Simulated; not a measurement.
# C2H6GaN: the cost of one run

All numbers are computed with the Python package of the program. Level of theory: PBE0/cc-pVDZ.

### 1 The system

Bond lengths: C1–N2 1.410 Å, N2–C3 1.452 Å, C1–Ga4 2.289 Å, C3–Ga4 2.347 Å, C1–H5 1.154 Å, C1–H6 1.167 Å, N2–H7 1.077 Å, C3–H8 1.041 Å, C3–H9 1.163 Å, Ga4–H10 1.627 Å. Angles (14 of 18 angles, heavy atoms first): C1–N2–C3 105.5°, N2–C1–Ga4 78.1°, N2–C3–Ga4 75.4°, C1–Ga4–C3 58.8°, C1–N2–H7 106.1°, C3–N2–H7 107.6°, N2–C1–H5 111.0°, N2–C1–H6 110.9°, Ga4–C1–H5 136.1°, Ga4–C1–H6 113.1°, N2–C3–H8 112.1°, N2–C3–H9 106.7°, Ga4–C3–H8 135.9°, Ga4–C3–H9 109.4°.

No structure file is read: the coordinates are typed or built in the script.

### 2 The script

run_bde.py reads:

```python
"""X-H bond energies of C2H6GaN without relaxation."""

from dataclasses import dataclass

import dft as az


@dataclass(frozen=True)
class Settings:
    basis_set: str = "cc-pVDZ"
    xc: str = "pbe0"


settings = Settings()


def total_energy(molecule, charge=0, unpaired=0):
    calc = (
        molecule.calculation()
        .basis(gaussian=settings.basis_set)  # atom-centred Gaussian functions
        .functional(settings.xc)
    )
    if charge:
        calc = calc.charge(charge)
    if unpaired:
        calc = calc.spin("collinear", total=unpaired)
    return calc.run(threads=1).report["free_energy_ev"]

def without(molecule, index):
    rest = az.Crystal.molecule()
    for i, site in enumerate(molecule.cartesian_sites):
        if i != index:
            rest = rest.atom(site.symbol, site.position_ang)
    return rest


def main() -> None:
    geometry_ang = [
        ("C", (-0.5111, 0.9599, -0.322)),
        ("N", (-0.1184, 0.2752, 0.8466)),
        ("C", (0.0695, -1.1062, 0.4413)),
        ("Ga", (1.5277, 0.1165, -0.9327)),
        ("H", (-1.6134, 0.7381, -0.581)),
        ("H", (-0.4978, 2.1149, -0.1526)),
        ("H", (0.8465, 0.6709, 1.1137)),
        ("H", (-0.8357, -1.6037, 0.3137)),
        ("H", (0.6777, -1.6233, 1.2874)),
        ("H", (0.5382, -0.5933, -2.0114)),
    ]
    mol = az.Crystal.molecule()
    for symbol, xyz in geometry_ang:
        mol = mol.atom(symbol, xyz)

    whole = total_energy(mol, 0)
    hydrogen = total_energy(az.Crystal.molecule().atom("H", (0, 0, 0)), 0, 1)
    print(f"E(molecule) = {whole:.5f} eV, E(H) = {hydrogen:.5f} eV")
    for index in [8, 6, 9]:
        radical = total_energy(without(mol, index), 0, 1)
        print(f"H{index}: homolysis {23.060548 * (radical + hydrogen - whole):.1f} kcal/mol")


if __name__ == "__main__":
    main()
```

### 3 What the engine is handed

The engine receives this input (first run):

```yaml
crystal:
  periodic: [false, false, false]
  atoms:
    - { symbol: C, position_ang: [-0.5111, 0.9599, -0.322] }
    - { symbol: "N", position_ang: [-0.1184, 0.2752, 0.8466] }
    - { symbol: C, position_ang: [0.0695, -1.1062, 0.4413] }
    - { symbol: Ga, position_ang: [1.5277, 0.1165, -0.9327] }
    - { symbol: H, position_ang: [-1.6134, 0.7381, -0.581] }
    - { symbol: H, position_ang: [-0.4978, 2.1149, -0.1526] }
    - { symbol: H, position_ang: [0.8465, 0.6709, 1.1137] }
    - { symbol: H, position_ang: [-0.8357, -1.6037, 0.3137] }
    - { symbol: H, position_ang: [0.6777, -1.6233, 1.2874] }
    - { symbol: H, position_ang: [0.5382, -0.5933, -2.0114] }
basis:
  gaussian:
    orbitals: cc-pVDZ
hamiltonian:
  xc: pbe0
```

### 4 The run

Command:

```bash
> python run_bde.py
```

Q: Estimate wall time and peak memory on 1 thread of Arm Neoverse V2, shared host.

About 42 s, with a peak of 0.33 GiB.
